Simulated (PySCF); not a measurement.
# InSiNH6 (SMILES N[SiH2][InH2]): levels of theory compared

Wanted: a comparison of 6 runs (HF/STO-3G, HF/3-21G, HF/def2-SVP, B2PLYP/def2-SVP, TPSSh/def2-SVPD, MP2/def2-SVPD) of InSiNH6. 

The calculation is run with PySCF 2.14.0.

## 1. The molecule

The species is InSiNH6 (9 atoms), meant as a singlet with charge 0. SMILES: `N[SiH2][InH2]`. Geometry: relaxed at PBE0-D4/def2-TZVP. This is one conformer, not always the lowest.

Bond lengths: N1–Si2 1.729 Å, Si2–In3 2.572 Å, N1–H4 1.007 Å, N1–H5 1.008 Å, Si2–H6 1.491 Å, Si2–H7 1.501 Å, In3–H8 1.735 Å, In3–H9 1.730 Å. Some angles: N1–Si2–In3 109.0°, N1–Si2–H6 107.5°, N1–Si2–H7 115.0°, In3–Si2–H6 111.6°, In3–Si2–H7 108.8°, Si2–N1–H4 119.3°, Si2–N1–H5 120.1°, Si2–In3–H8 120.6°, Si2–In3–H9 122.7°, H6–Si2–H7 104.9°.

## 2. Energy and gradient at HF/STO-3G (run 1)

The input, input.xyz:

```xyz
9

N     -0.891500     0.591400    -1.336400
Si     0.373800     0.744000    -0.168700
In     0.267200    -1.255400     1.446100
H     -1.095600    -0.314200    -1.726600
H     -1.035700     1.316000    -2.022500
H      0.170000     2.036500     0.545200
H      1.758900     0.832100    -0.740700
H     -0.551200    -2.716800     0.991900
H      1.004100    -1.233700     3.011600
```

The input, calc.py:

```python
from pyscf import gto

system = gto.M(
    atom='input.xyz',
    basis='sto-3g',
    max_memory=1860,
    verbose=3,
)

hf = system.RHF()
hf.conv_tol = 1e-10
hf.kernel()
if not hf.converged:
    hf = hf.newton().run(hf.mo_coeff, hf.mo_occ)

etot = hf.e_tot
print('E(%s) = %.9f' % ('HF', etot))
grad = hf.nuc_grad_method().kernel()
hf.analyze()
```

The run is started by

```console
$ OMP_NUM_THREADS=1 python calc.py
```

What it wrote:

```text
converged SCF energy = -6025.71156837212
[... 16 lines left out ...]
MO #7   energy= -27.6724683371474  occ= 2
[... 7 lines left out ...]
MO #15  energy= -16.5515746399794  occ= 2
[... 7 lines left out ...]
MO #23  energy= -3.02626128357442  occ= 2
[... 7 lines left out ...]
MO #31  energy= -0.528552321522677 occ= 2
[... 7 lines left out ...]
MO #39  energy= 0.202798248530074  occ= 0
[... 7 lines left out ...]
MO #47  energy= 0.799606102896232  occ= 0
[... 10 lines left out ...]
Dipole moment(X, Y, Z, Debye):  0.47842, -0.36306, -0.50729
```

Run time: 8.7 s. Hardware: 1 thread of Intel Xeon at 2.50GHz (Skylake/Cascade Lake), shared host; peak memory 0.12 GiB.

## 3. Energy and gradient at HF/3-21G (run 2)

The input, calc.py:

```python
# N[SiH2][InH2]
from pyscf import gto, scf

mol = gto.M(
    atom='''
N   -0.891500   0.591400  -1.336400
Si   0.373800   0.744000  -0.168700
In   0.267200  -1.255400   1.446100
H   -1.095600  -0.314200  -1.726600
H   -1.035700   1.316000  -2.022500
H    0.170000   2.036500   0.545200
H    1.758900   0.832100  -0.740700
H   -0.551200  -2.716800   0.991900
H    1.004100  -1.233700   3.011600
''',
    verbose=4,
    spin=0,
    max_memory=1860,
    basis='3-21g',
)

mf = scf.RHF(mol)
mf.conv_tol = 1e-10
mf.kernel()
if not mf.converged:
    mf = mf.newton().run(mf.mo_coeff, mf.mo_occ)

etot = mf.e_tot
print('E(%s) = %.9f' % ('HF', etot))
grad = mf.nuc_grad_method().kernel()
dip = mf.dip_moment()
pop, q = mf.mulliken_pop()
```

The run is started by

```console
$ OMP_NUM_THREADS=1 python calc.py
```

What it wrote:

```text
PySCF version 2.14.0

[... 63 lines left out ...]
converged SCF energy = -6059.7407547647
[... 12 lines left out ...]
Dipole moment(X, Y, Z, Debye): -0.05286, -0.37276, -1.19088
[... 75 lines left out ...]
charge of    8H =     -0.22374
```

Run time: 9.9 s. Hardware: 1 thread of Intel Xeon at 2.50GHz (Skylake/Cascade Lake), shared host; peak memory 0.14 GiB.

## 4. Energy and forces at HF/def2-SVP (core potential) (run 3)

Edit calc.py of step 3 so:

```diff
@@ -1,2 +1,3 @@
 # N[SiH2][InH2]
+import pyscf.grad
 from pyscf import gto, scf
@@ -15,6 +16,7 @@
 ''',
-    verbose=4,
     spin=0,
+    basis='def2-svp',
+    verbose=3,
     max_memory=1860,
-    basis='3-21g',
+    ecp={'In': 'def2-svp'},
 )
@@ -28,5 +30,4 @@
 etot = mf.e_tot
-print('E(%s) = %.9f' % ('HF', etot))
-grad = mf.nuc_grad_method().kernel()
-dip = mf.dip_moment()
-pop, q = mf.mulliken_pop()
+print(f'total energy: {etot:.8f} hartree')
+grad = mf.Gradients().kernel()
+mf.analyze()
```

The run is started by

```console
$ OMP_NUM_THREADS=1 python calc.py
```

What it wrote:

```text
converged SCF energy = -535.938475951164
[... 22 lines left out ...]
MO #13  energy= -1.02153557571875  occ= 2
[... 14 lines left out ...]
MO #28  energy= 0.157087913786142  occ= 0
[... 14 lines left out ...]
MO #43  energy= 0.571547024181721  occ= 0
[... 14 lines left out ...]
MO #58  energy= 1.16500699820141   occ= 0
[... 14 lines left out ...]
MO #73  energy= 2.09325949929533   occ= 0
[... 14 lines left out ...]
MO #88  energy= 61.6810793631936   occ= 0
[... 10 lines left out ...]
Dipole moment(X, Y, Z, Debye): -0.23440,  0.01061, -1.39464
```

Run time: 18 s. Hardware: 1 thread of Intel Xeon at 2.50GHz (Skylake/Cascade Lake), shared host; peak memory 0.18 GiB.

Runs 4 to 5 aren't shown in full; the table further down has their settings and results.

## 5. Energy and gradient at MP2/def2-SVPD (core potential) (run 6)

The input, calc.py:

```python
from pyscf import gto, scf, mp

mol = gto.Mole()
mol.atom = '''
N   -0.891500   0.591400  -1.336400
Si   0.373800   0.744000  -0.168700
In   0.267200  -1.255400   1.446100
H   -1.095600  -0.314200  -1.726600
H   -1.035700   1.316000  -2.022500
H    0.170000   2.036500   0.545200
H    1.758900   0.832100  -0.740700
H   -0.551200  -2.716800   0.991900
H    1.004100  -1.233700   3.011600
'''
mol.max_memory = 1860
mol.ecp = {'In': 'def2-svp'}
mol.verbose = 4
mol.basis = 'def2-svpd'
mol.build()

mf = scf.RHF(mol)
mf.conv_tol = 1e-10
mf.kernel()
if not mf.converged:
    mf = mf.newton().run(mf.mo_coeff, mf.mo_occ)

pt = mp.MP2(mf, frozen=10).run()
e_final = pt.e_tot
print('E(%s) = %.9f' % ('MP2', e_final))
grad = pt.nuc_grad_method().kernel()
dip = mf.dip_moment()
pop, q = mf.mulliken_pop()
```

The run is started by

```console
$ OMP_NUM_THREADS=1 python calc.py
```

What it wrote:

```text
PySCF version 2.14.0

[... 67 lines left out ...]
converged SCF energy = -535.948050167839
[... 17 lines left out ...]
Dipole moment(X, Y, Z, Debye): -0.17622,  0.17664, -1.42895
[... 134 lines left out ...]
charge of    8H =     -0.16140
```

Run time: 81 s. Hardware: 1 thread of Intel Xeon at 2.50GHz (Skylake/Cascade Lake), shared host; peak memory 2 GiB.

## 6. All runs side by side

```csv
run,level,core potential,task,energy (Eh),dipole moment (D) of the reference,HOMO energy (eV),LUMO energy (eV),wall time
1,HF/STO-3G,–,gradient,-6025.711568,0.79,-6.94,5.52,8.7 s
2,HF/3-21G,–,gradient,-6059.740755,1.25,-9.29,0.61,9.9 s
3,HF/def2-SVP (core potential),def2-svp,gradient,-535.938476,1.41,-9.38,0.64,18 s
4,B2PLYP/def2-SVP (core potential),def2-svp,energy,-537.361057,1.44,-7.79,-0.97,38 s
5,TPSSh/def2-SVPD (core potential),def2-svp,gradient,-537.803780,1.43,-6.40,-2.25,2.4 min
6,MP2/def2-SVPD (core potential),def2-svp,gradient,-536.337066,1.45,-9.41,0.62,81 s
```

## 7. Results

| quantity | value |
| --- | --- |
| run 6: total energy | -536.33707 Eh |
| run 6: dipole moment (Hartree–Fock density) | 1.45 D |
| run 6: HOMO energy (Hartree–Fock orbitals) | -9.41 eV |
| run 6: LUMO energy (Hartree–Fock orbitals) | 0.62 eV |
| run 6: HOMO–LUMO gap (Hartree–Fock orbitals) | 10.04 eV |
| run 6: correlation energy (10 core orbitals frozen) | -389.0 mEh |
| run 6: largest force on an atom | 0.879 eV/Å |

Over runs 1, 2, 3, 4, 5 the dipole moment (its size) runs from 0.79 D (HF/STO-3G) to 1.44 D (B2PLYP/def2-SVP). The two ends differ in method and basis and core potential. A double hybrid's value is that of its SCF part. Over runs 1, 2, 3, 4, 5 the HOMO–LUMO gap runs from 4.15 eV (TPSSh/def2-SVPD) to 12.46 eV (HF/STO-3G). Totals of different functionals can't be ranked against each other. Some runs of one species differ in core potentials or relativity; totals across that change don't compare. In run 1 the basis is minimal, so the values are rough. In runs 1, 2 relativity is left out where basis or elements ask for it. All runs together took 5 min, the longest 2.4 min.
